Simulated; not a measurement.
**CH8OSi2: molecular dynamics**

The plan is to follow the molecule's vibrations and see whether its bonds hold. The start is relaxed first. Runs: 166 steps of 0.25 fs under a Nosé-Hoover thermostat at 200 K; 166 steps of 0.25 fs at constant energy, with velocities drawn for 1000 K; 166 steps of 0.25 fs under a Nosé-Hoover thermostat, set from 300 K to 600 K by a schedule. SMILES of the start: CO[SiH2][SiH3].

Program: an electronic-structure code. Level of theory: RKS B3LYP/STO-3G. These are calculated values, not measurements.

### Step 1. The system as given

Bond lengths: Si1–Si2 2.220 Å, Si2–H3 1.460 Å, Si2–H4 1.460 Å, Si2–H5 1.460 Å, Si1–H6 1.460 Å, Si1–O7 1.679 Å, O7–C8 1.420 Å, C8–H9 1.110 Å, C8–H10 1.110 Å, C8–H11 1.110 Å, Si1–H12 1.459 Å. Angles (14 of 19 angles, heavy atoms first): Si2–Si1–O7 109.5°, Si1–O7–C8 125.0°, Si1–Si2–H3 109.5°, Si1–Si2–H4 109.5°, Si1–Si2–H5 109.5°, Si2–Si1–H6 109.5°, Si2–Si1–H12 109.5°, H6–Si1–O7 109.5°, O7–Si1–H12 109.5°, O7–C8–H9 109.5°, O7–C8–H10 109.5°, O7–C8–H11 109.5°, H3–Si2–H4 109.4°, H3–Si2–H5 109.4°.

Structure file:

```xyz
12

Si    0.0000    0.0000    0.0000
Si    0.0000    0.0000    2.2200
H    -1.3148   -0.4067    2.7074
H     1.0096   -0.9353    2.7074
H     0.3052    1.3420    2.7074
H     1.3768    0.0000   -0.4862
O    -0.7913    1.3709   -0.5594
C    -2.1512    1.4177   -0.9653
H    -2.7687    0.8215   -0.2614
H    -2.5023    2.4707   -0.9639
H    -2.2473    0.9975   -1.9882
H    -0.6877   -1.1914   -0.4862
```

### Step 2. Relaxing the start

Input file input.yaml:

```yaml
crystal:
  periodic: [false, false, false]
  atoms:
    - { symbol: Si, position_ang: [0.0, 0.0, 0.0] }
    - { symbol: Si, position_ang: [0.0, 0.0, 2.22] }
    - { symbol: H, position_ang: [-1.3148, -0.4067, 2.7074] }
    - { symbol: H, position_ang: [1.0096, -0.9353, 2.7074] }
    - { symbol: H, position_ang: [0.3052, 1.342, 2.7074] }
    - { symbol: H, position_ang: [1.3768, 0.0, -0.4862] }
    - { symbol: O, position_ang: [-0.7913, 1.3709, -0.5594] }
    - { symbol: C, position_ang: [-2.1512, 1.4177, -0.9653] }
    - { symbol: H, position_ang: [-2.7687, 0.8215, -0.2614] }
    - { symbol: H, position_ang: [-2.5023, 2.4707, -0.9639] }
    - { symbol: H, position_ang: [-2.2473, 0.9975, -1.9882] }
    - { symbol: H, position_ang: [-0.6877, -1.1914, -0.4862] }
basis:
  gaussian: { orbitals: STO-3G }
hamiltonian:
  xc: b3lyp
relax:
  f_tol: 0.02
  max_steps: 40
```

The run is started by

```bash
dft run input.yaml --threads 1 --pin off --max-ram 2048MiB --backend cpu --events-out ev --progress --plain --runs-dir out
```

Log (excerpt; [...] marks lines left out):

```text
Warning: RAYON_NUM_THREADS=1 ignored (pool sized by the plan → 1); use --threads N
[...]
Functional definition: B3LYP
[...]
489 factors; integrals over basis functions are off by at most 1.4e-5 eV
[...]
mean field -18746.10095584 eV, -688.9065035635 hartree, gradient 2.5e-5 eV, S^2 0.000000; 0 other end points of the search recorded, 0 dependent functions left out
[...]
reference -18746.10115934 eV, -688.9065110422 hartree; 25, 25 occupied and 11, 11 virtual orbitals, 489 factors
relax step   1: F+E_penalty+E_count = -18746.10095584 eV  Δ(F+E_penalty+E_count) = +0.000e0 eV  max|allowed force component| = 2.102e0 eV/Å  Δτ_max = 0.0000 Å  (20 SCF iters, accepted)
[...]
Atom 4 at     0.179899     1.220507     2.751367 Å, force     0.000760    -0.001062    -0.003140 eV/Å
Atom 5 at     1.513467     0.223076    -0.483883 Å, force    -0.002583     0.002157    -0.002712 eV/Å
Atom 6 at    -0.635712     1.441665    -0.906796 Å, force    -0.000353     0.007279    -0.005337 eV/Å
Atom 7 at    -2.090643     1.373942    -0.783061 Å, force    -0.004086     0.003695    -0.002135 eV/Å
Atom 8 at    -2.450632     1.425499     0.270879 Å, force     0.001801     0.001003    -0.006979 eV/Å
Atom 9 at    -2.508887     2.249905    -1.318913 Å, force    -0.004412    -0.007408     0.004018 eV/Å
Atom 10 at    -2.534042     0.458548    -1.238948 Å, force     0.001267     0.007121     0.001309 eV/Å
Atom 11 at    -0.372123    -1.148362    -0.752825 Å, force     0.001270    -0.000146     0.003887 eV/Å
Dipole moment:    -0.103398    -0.148062     0.094334 e Å
```

Run time: 23 s. Hardware: 1 thread of Arm Neoverse V2, shared host; peak memory 0.12 GiB.

The steps of the relaxation:

| step | energy from step 1 (eV) | largest force component (eV/Å) |
| --- | --- | --- |
| 1 | 0.0000 | 2.1021 |
| 2 | -0.2350 | 1.0367 |
| 3 | -0.2964 | 0.5262 |
| 4 | -0.3414 | 0.1501 |
| 5 | -0.3630 | 0.1444 |
| 6 | -0.3636 | 0.5309 |
| 7 | -0.3777 | 0.1236 |
| 8 | -0.3832 | 0.0210 |
| 9 | -0.3846 | 0.0226 |
| 10 | -0.3851 | 0.0377 |
| 11 | -0.3852 | 0.0094 |

Step 1 is the start.

After: Bond lengths: Si1–Si2 2.272 Å, Si2–H3 1.445 Å, Si2–H4 1.446 Å, Si2–H5 1.445 Å, Si1–H6 1.447 Å, Si1–O7 1.733 Å, O7–C8 1.462 Å, C8–H9 1.115 Å, C8–H10 1.109 Å, C8–H11 1.115 Å, Si1–H12 1.453 Å. Angles (14 of 19 angles, heavy atoms first): Si2–Si1–O7 114.9°, Si1–O7–C8 110.9°, Si1–Si2–H3 111.9°, Si1–Si2–H4 109.8°, Si1–Si2–H5 111.9°, Si2–Si1–H6 110.8°, Si2–Si1–H12 109.6°, H6–Si1–O7 103.7°, O7–Si1–H12 109.5°, O7–C8–H9 113.5°, O7–C8–H10 107.3°, O7–C8–H11 113.5°, H3–Si2–H4 107.5°, H3–Si2–H5 107.8°.

### Step 3. Run 1

166 steps of 0.25 fs under a Nosé-Hoover thermostat at 200 K, from the relaxed start. H is given a mass of 10 u.

Input file input.yaml:

```yaml
crystal:
  periodic: [false, false, false]
  atoms:
    - { symbol: Si, position_ang: [0.114766, 0.078408, -0.144052] }
    - { symbol: Si, position_ang: [-0.160485, -0.027795, 2.108431] }
    - { symbol: H, position_ang: [-1.521342, -0.353203, 2.470017] }
    - { symbol: H, position_ang: [0.694035, -1.05529, 2.659384] }
    - { symbol: H, position_ang: [0.179899, 1.220507, 2.751367] }
    - { symbol: H, position_ang: [1.513467, 0.223076, -0.483883] }
    - { symbol: O, position_ang: [-0.635712, 1.441665, -0.906796] }
    - { symbol: C, position_ang: [-2.090643, 1.373942, -0.783061] }
    - { symbol: H, position_ang: [-2.450632, 1.425499, 0.270879] }
    - { symbol: H, position_ang: [-2.508887, 2.249905, -1.318913] }
    - { symbol: H, position_ang: [-2.534042, 0.458548, -1.238948] }
    - { symbol: H, position_ang: [-0.372123, -1.148362, -0.752825] }
basis:
  gaussian: { orbitals: STO-3G }
hamiltonian:
  xc: b3lyp
md:
  timestep: 0.25
  n_steps: 166
  ensemble: nvt_nose_hoover
  temperature: 200.0
  initial_velocities: maxwell_boltzmann
  seed: 490143
  masses: [{ species: H, mass: 10.0 }]
```

The run is started by

```bash
dft run input.yaml --threads 1 --pin off --max-ram 2048MiB --backend cpu --events-out ev --progress --plain --runs-dir out
```

Log (excerpt; [...] marks lines left out):

```text
Warning: RAYON_NUM_THREADS=1 ignored (pool sized by the plan → 1); use --threads N
[...]
[... 1 set-up line as earlier in the session ...]
[...]
495 factors; integrals over basis functions are off by at most 8.2e-6 eV
[...]
mean field -18746.48610263 eV, -688.9206574470 hartree, gradient 2.6e-5 eV, S^2 0.000000; 0 other end points of the search recorded, 0 dependent functions left out
[...]
reference -18746.48630065 eV, -688.9206647241 hartree; 25, 25 occupied and 11, 11 virtual orbitals, 495 factors
[...]
md step    80: t =    20.00 fs  T =    95.1 K  F+E_penalty+E_count = -18746.34899364 eV  E_kin = 0.122951 eV  conserved = -18746.22755725 eV  (20 SCF iters)
md step    81: t =    20.25 fs  T =    94.3 K  F+E_penalty+E_count = -18746.34784724 eV  E_kin = 0.121850 eV  conserved = -18746.22755718 eV  (20 SCF iters)
md step    82: t =    20.50 fs  T =    93.4 K  F+E_penalty+E_count = -18746.34663883 eV  E_kin = 0.120687 eV  conserved = -18746.22755703 eV  (20 SCF iters)
```

### Step 4. More of the same log: dynamics from the start

The log, continued (excerpt; [...] marks lines left out):

```text
md step    83: t =    20.75 fs  T =    92.4 K  F+E_penalty+E_count = -18746.34537044 eV  E_kin = 0.119465 eV  conserved = -18746.22755677 eV  (20 SCF iters)
[...]
md step   104: t =    26.00 fs  T =    75.9 K  F+E_penalty+E_count = -18746.32300140 eV  E_kin = 0.098139 eV  conserved = -18746.22753903 eV  (18 SCF iters)
[...]
Atom 8 at    -2.632337     1.373475     0.143721 Å, force     0.356945     0.261204    -0.111681 eV/Å
Atom 9 at    -2.442797     2.326290    -1.380583 Å, force    -0.161387    -0.366686     0.043567 eV/Å
Atom 10 at    -2.496316     0.507242    -1.369783 Å, force    -0.091244    -0.245602    -0.618000 eV/Å
Atom 11 at    -0.389399    -1.136741    -0.790760 Å, force    -0.274743    -0.159743    -0.015559 eV/Å
Dipole moment:    -0.116445    -0.189589     0.063046 e Å
```

Run time: 4.9 min. Hardware: 1 thread of Arm Neoverse V2, shared host; peak memory 0.097 GiB.

### Step 5. What the atoms did

One step in 9; energies are changes from step 0:

| time (fs) | T (K) | potential energy change (meV/atom) | conserved energy change (meV/atom) |
| --- | --- | --- | --- |
| 0.0 | 200 | 0.0 | 0.00 |
| 2.2 | 187 | 1.4 | 0.00 |
| 4.5 | 156 | 4.8 | 0.00 |
| 6.8 | 126 | 7.9 | 0.00 |
| 9.0 | 111 | 9.6 | 0.00 |
| 11.2 | 108 | 10.0 | 0.00 |
| 13.5 | 107 | 10.1 | 0.00 |
| 15.8 | 104 | 10.4 | 0.00 |
| 18.0 | 100 | 10.8 | 0.00 |
| 20.2 | 94 | 11.5 | 0.00 |
| 22.5 | 85 | 12.6 | 0.00 |
| 24.8 | 77 | 13.5 | 0.00 |
| 27.0 | 78 | 13.4 | 0.00 |
| 29.2 | 94 | 11.8 | 0.00 |
| 31.5 | 115 | 9.5 | 0.00 |
| 33.8 | 129 | 8.1 | 0.00 |
| 36.0 | 129 | 8.2 | 0.00 |
| 38.2 | 122 | 9.0 | 0.00 |
| 40.5 | 120 | 9.4 | 0.00 |
| 41.5 | 121 | 9.3 | 0.00 |

time (fs), T (K) and a bar:
```
      0.0        200 ##############################
      1.8        192 ############################
      3.5        170 #######################
      5.5        141 ################
      7.2        122 ###########
      9.0        111 #########
     10.8        108 ########
     12.8        107 ########
     14.5        106 #######
     16.2        103 #######
     18.0        100 ######
     19.8         96 #####
     21.8         88 ###
     23.5         81 #
     25.2         76 
     27.0         78 #
     28.8         89 ###
     30.8        108 ########
     32.5        123 ###########
     34.2        130 #############
     36.0        129 #############
     38.0        123 ###########
     39.8        120 ###########
     41.5        121 ###########
```

### Step 6. Positions and forces

Positions (Å) and forces (eV/Å):

```xyz
12
time_fs=5.2 T=145 dE=0.0715
Si    0.120    0.072   -0.165    0.103   -0.095    0.925
Si   -0.162   -0.034    2.116    1.236    0.318   -0.432
H    -1.475   -0.347    2.504   -1.113   -0.268    0.196
H     0.689   -1.064    2.684   -0.030    0.147   -0.075
H     0.165    1.229    2.756    0.031   -0.189   -0.102
H     1.526    0.222   -0.498   -0.171    0.001   -0.025
O    -0.640    1.436   -0.874   -0.010    0.589   -0.403
C    -2.092    1.387   -0.781    0.035   -0.789   -0.825
H    -2.468    1.439    0.244   -0.279   -0.092    0.759
H    -2.528    2.237   -1.323    0.152    0.524   -0.167
H    -2.532    0.481   -1.278    0.103    0.076    0.343
H    -0.378   -1.148   -0.750   -0.056   -0.222   -0.194
12
time_fs=10.5 T=108 dE=0.1187
Si    0.126    0.066   -0.177    0.013   -0.091    1.268
Si   -0.153   -0.038    2.120    1.180    0.313   -0.497
H    -1.456   -0.348    2.543   -1.174   -0.286    0.103
H     0.684   -1.069    2.706    0.058    0.186   -0.104
H     0.150    1.233    2.757    0.130   -0.204   -0.127
H     1.534    0.221   -0.512   -0.251   -0.009   -0.033
O    -0.644    1.440   -0.848    0.084    0.691   -0.605
C    -2.094    1.385   -0.795   -0.217   -0.128   -0.132
H    -2.492    1.450    0.235   -0.146   -0.282    0.303
H    -2.543    2.237   -1.332    0.404    0.505   -0.151
H    -2.527    0.505   -1.309   -0.041   -0.465    0.224
H    -0.385   -1.153   -0.752   -0.039   -0.231   -0.249
12
time_fs=15.5 T=104 dE=0.1243
Si    0.132    0.059   -0.178   -0.293    0.017    1.015
Si   -0.136   -0.039    2.120   -0.048   -0.008   -0.129
H    -1.464   -0.356    2.582   -0.234   -0.064   -0.316
H     0.680   -1.069    2.725    0.222    0.134   -0.092
H     0.140    1.232    2.756    0.263   -0.061   -0.088
H     1.536    0.219   -0.527   -0.237   -0.025   -0.019
O    -0.646    1.453   -0.832    0.138    0.349   -0.538
C    -2.100    1.381   -0.810   -0.373    0.757    0.707
H    -2.519    1.453    0.234    0.103   -0.424   -0.412
H    -2.548    2.249   -1.344    0.569    0.190   -0.015
H    -2.524    0.516   -1.333   -0.166   -0.852    0.032
H    -0.392   -1.163   -0.760    0.057   -0.013   -0.146
12
time_fs=20.8 T=92 dE=0.1407
Si    0.136    0.051   -0.170   -0.665    0.215    0.431
Si   -0.117   -0.040    2.119   -1.204   -0.336    0.356
H    -1.479   -0.365    2.614    0.679    0.153   -0.722
H     0.682   -1.066    2.742    0.351    0.073   -0.086
H     0.136    1.230    2.752    0.360    0.097   -0.045
H     1.531    0.217   -0.542   -0.191   -0.044    0.030
O    -0.647    1.473   -0.823    0.011   -0.143   -0.250
C    -2.113    1.390   -0.814   -0.111    0.233    0.189
H    -2.544    1.446    0.223    0.092   -0.347   -0.360
H    -2.538    2.267   -1.357    0.458    0.047    0.092
H    -2.524    0.508   -1.356    0.053   -0.225    0.327
H    -0.398   -1.174   -0.772    0.166    0.277    0.037
12
time_fs=26.0 T=76 dE=0.1631
Si    0.133    0.046   -0.158   -0.830    0.437   -0.118
Si   -0.109   -0.044    2.121   -1.402   -0.397    0.638
H    -1.477   -0.371    2.629    0.871    0.197   -0.817
H     0.694   -1.061    2.757    0.344    0.076   -0.127
H     0.141    1.230    2.746    0.356    0.110   -0.055
H     1.522    0.213   -0.557   -0.181   -0.056    0.116
O    -0.648    1.490   -0.819   -0.183   -0.551    0.064
C    -2.128    1.404   -0.815    0.476   -0.683   -0.720
H    -2.568    1.430    0.204   -0.070   -0.147    0.122
H    -2.517    2.286   -1.367    0.175    0.038    0.120
H    -2.523    0.494   -1.371    0.252    0.550    0.603
H    -0.400   -1.178   -0.783    0.192    0.427    0.174
12
time_fs=31.0 T=110 dE=0.1202
Si    0.123    0.045   -0.147   -0.697    0.587   -0.360
Si   -0.113   -0.051    2.128   -0.615   -0.152    0.541
H    -1.456   -0.372    2.623    0.302    0.057   -0.560
H     0.713   -1.054    2.769    0.217    0.123   -0.198
H     0.154    1.232    2.740    0.257   -0.020   -0.104
H     1.508    0.209   -0.569   -0.201   -0.049    0.212
O    -0.651    1.498   -0.814   -0.190   -0.778    0.208
C    -2.134    1.405   -0.827    0.670   -0.450   -0.363
H    -2.592    1.411    0.187    0.024    0.002    0.038
H    -2.492    2.305   -1.375   -0.022   -0.149    0.122
H    -2.516    0.493   -1.371    0.154    0.467    0.273
H    -0.398   -1.171   -0.789    0.102    0.361    0.191
12
time_fs=36.2 T=128 dE=0.0993
Si    0.106    0.049   -0.139   -0.332    0.560   -0.228
Si   -0.123   -0.060    2.141    0.791    0.283    0.040
H    -1.427   -0.372    2.603   -0.789   -0.208   -0.051
H     0.738   -1.043    2.775    0.044    0.141   -0.247
H     0.175    1.234    2.730    0.100   -0.167   -0.122
H     1.488    0.203   -0.576   -0.187   -0.006    0.282
O    -0.657    1.495   -0.806    0.051   -0.701    0.178
C    -2.126    1.399   -0.847    0.298    0.513    0.716
H    -2.616    1.391    0.169    0.312    0.123   -0.351
H    -2.466    2.321   -1.379   -0.101   -0.434    0.112
H    -2.505    0.502   -1.365   -0.104   -0.217   -0.427
H    -0.392   -1.156   -0.791   -0.083    0.115    0.098
12
time_fs=41.5 T=121 dE=0.1117
Si    0.086    0.058   -0.133    0.110    0.207    0.161
Si   -0.125   -0.066    2.154    1.514    0.530   -0.473
H    -1.417   -0.377    2.580   -1.343   -0.343    0.290
H     0.765   -1.029    2.776   -0.047    0.057   -0.219
H     0.199    1.232    2.718   -0.026   -0.154   -0.045
H     1.464    0.197   -0.575   -0.072    0.070    0.282
O    -0.662    1.481   -0.794    0.316   -0.181    0.054
C    -2.112    1.401   -0.853   -0.281    0.325    0.651
H    -2.632    1.373    0.144    0.357    0.261   -0.112
H    -2.443    2.326   -1.381   -0.161   -0.367    0.044
H    -2.496    0.507   -1.370   -0.091   -0.246   -0.618
H    -0.389   -1.137   -0.791   -0.275   -0.160   -0.016
```

On run 1: Against a set 200 K the second half averages 105 K, going from 92 to 121 K over that half; 11 meV/atom has gone into potential energy, and a thermostat that acts over some 100 fs has not made it up in 42 fs. The conserved energy strays from its start by at most 0.00 meV/atom, under 0.1 % of the mean kinetic energy, so a step of 0.25 fs is short enough over this time. No bond forms or breaks.

### Step 7. Run 2

166 steps of 0.25 fs at constant energy, with velocities drawn for 1000 K, starting from the last frame of an earlier run, with new velocities.

Input file input.yaml:

```yaml
crystal:
  periodic: [false, false, false]
  atoms:
    - { symbol: Si, position_ang: [0.08651, 0.057698, -0.13256] }
    - { symbol: Si, position_ang: [-0.125441, -0.066204, 2.153691] }
    - { symbol: H, position_ang: [-1.417363, -0.377212, 2.580446] }
    - { symbol: H, position_ang: [0.765137, -1.029284, 2.775714] }
    - { symbol: H, position_ang: [0.1991, 1.231455, 2.717813] }
    - { symbol: H, position_ang: [1.463721, 0.196554, -0.574728] }
    - { symbol: O, position_ang: [-0.662475, 1.480651, -0.794349] }
    - { symbol: C, position_ang: [-2.111971, 1.401053, -0.853042] }
    - { symbol: H, position_ang: [-2.632337, 1.373475, 0.143721] }
    - { symbol: H, position_ang: [-2.442797, 2.32629, -1.380583] }
    - { symbol: H, position_ang: [-2.496316, 0.507242, -1.369783] }
    - { symbol: H, position_ang: [-0.389399, -1.136741, -0.79076] }
basis:
  gaussian: { orbitals: STO-3G }
hamiltonian:
  xc: b3lyp
md:
  timestep: 0.25
  n_steps: 166
  ensemble: nve
  temperature: 1000.0
  initial_velocities: maxwell_boltzmann
  seed: 815340
```

The run is started by

```bash
dft run input.yaml --threads 1 --pin off --max-ram 2048MiB --backend cpu --events-out ev --progress --plain --runs-dir out
```

Log (excerpt; [...] marks lines left out):

```text
Warning: RAYON_NUM_THREADS=1 ignored (pool sized by the plan → 1); use --threads N
[...]
[... 1 set-up line as earlier in the session ...]
[...]
494 factors; integrals over basis functions are off by at most 9.9e-6 eV
[...]
mean field -18746.37441560 eV, -688.9165530245 hartree, gradient 2.0e-5 eV, S^2 0.000000; 0 other end points of the search recorded, 0 dependent functions left out
[...]
reference -18746.37461540 eV, -688.9165603669 hartree; 25, 25 occupied and 11, 11 virtual orbitals, 494 factors
[...]
md step    80: t =    20.00 fs  T =   708.8 K  F+E_penalty+E_count = -18745.99762792 eV  E_kin = 0.916255 eV  conserved = -18745.08137341 eV  (26 SCF iters)
md step    81: t =    20.25 fs  T =   719.7 K  F+E_penalty+E_count = -18746.01170914 eV  E_kin = 0.930258 eV  conserved = -18745.08145110 eV  (26 SCF iters)
md step    82: t =    20.50 fs  T =   724.7 K  F+E_penalty+E_count = -18746.01829126 eV  E_kin = 0.936783 eV  conserved = -18745.08150834 eV  (26 SCF iters)
```

### Step 8. More of the same log: dynamics from the last frame of an earlier run

Output, continued (excerpt; [...] marks lines left out):

```text
md step    83: t =    20.75 fs  T =   723.4 K  F+E_penalty+E_count = -18746.01660166 eV  E_kin = 0.935065 eV  conserved = -18745.08153691 eV  (26 SCF iters)
[...]
md step   104: t =    26.00 fs  T =   748.6 K  F+E_penalty+E_count = -18746.04917969 eV  E_kin = 0.967595 eV  conserved = -18745.08158460 eV  (26 SCF iters)
[...]
Atom 8 at    -2.760790     1.586559    -0.173990 Å, force    -0.048326     0.853408     0.696464 eV/Å
Atom 9 at    -2.452253     2.031098    -1.893660 Å, force     0.187070    -0.684393     0.516122 eV/Å
Atom 10 at    -2.423137     0.293649    -1.207722 Å, force     0.240827     0.165912    -0.881192 eV/Å
Atom 11 at    -0.836699    -1.124407    -0.362324 Å, force     1.634475     1.935931    -0.422139 eV/Å
Dipole moment:    -0.086756    -0.161610     0.029843 e Å
```

It took 4.9 min on 1 thread of Arm Neoverse V2, shared host; peak memory 0.097 GiB.

### Step 9. The trajectory

The trajectory, every 12 steps (energies from step 0):

| time (fs) | T (K) | potential energy change (meV/atom) | total energy change (meV/atom) |
| --- | --- | --- | --- |
| 0.0 | 1000 | 0.0 | 0.00 |
| 3.0 | 621 | 40.9 | 0.11 |
| 6.0 | 563 | 47.1 | 0.06 |
| 9.0 | 441 | 60.3 | 0.07 |
| 12.0 | 460 | 58.3 | 0.05 |
| 15.0 | 482 | 55.8 | 0.08 |
| 18.0 | 532 | 50.5 | 0.09 |
| 21.0 | 715 | 30.7 | 0.02 |
| 24.0 | 558 | 47.7 | 0.11 |
| 27.0 | 721 | 30.1 | 0.04 |
| 30.0 | 521 | 51.6 | 0.09 |
| 33.0 | 541 | 49.5 | 0.06 |
| 36.0 | 387 | 66.1 | 0.10 |
| 39.0 | 525 | 51.2 | 0.04 |
| 41.5 | 429 | 61.6 | 0.08 |

time (fs), T (K) and a bar:
```
      0.0       1000 ##############################
      1.8        822 ######################
      3.5        568 ##########
      5.5        547 #########
      7.2        570 ##########
      9.0        441 ####
     10.8        360 
     12.8        512 #######
     14.5        501 #######
     16.2        457 #####
     18.0        532 ########
     19.8        693 ################
     21.8        657 ##############
     23.5        530 ########
     25.2        699 ################
     27.0        721 #################
     28.8        570 ##########
     30.8        521 ########
     32.5        542 #########
     34.2        499 #######
     36.0        387 #
     38.0        488 ######
     39.8        511 #######
     41.5        429 ###
```

(Continued in part 2 of 2.)
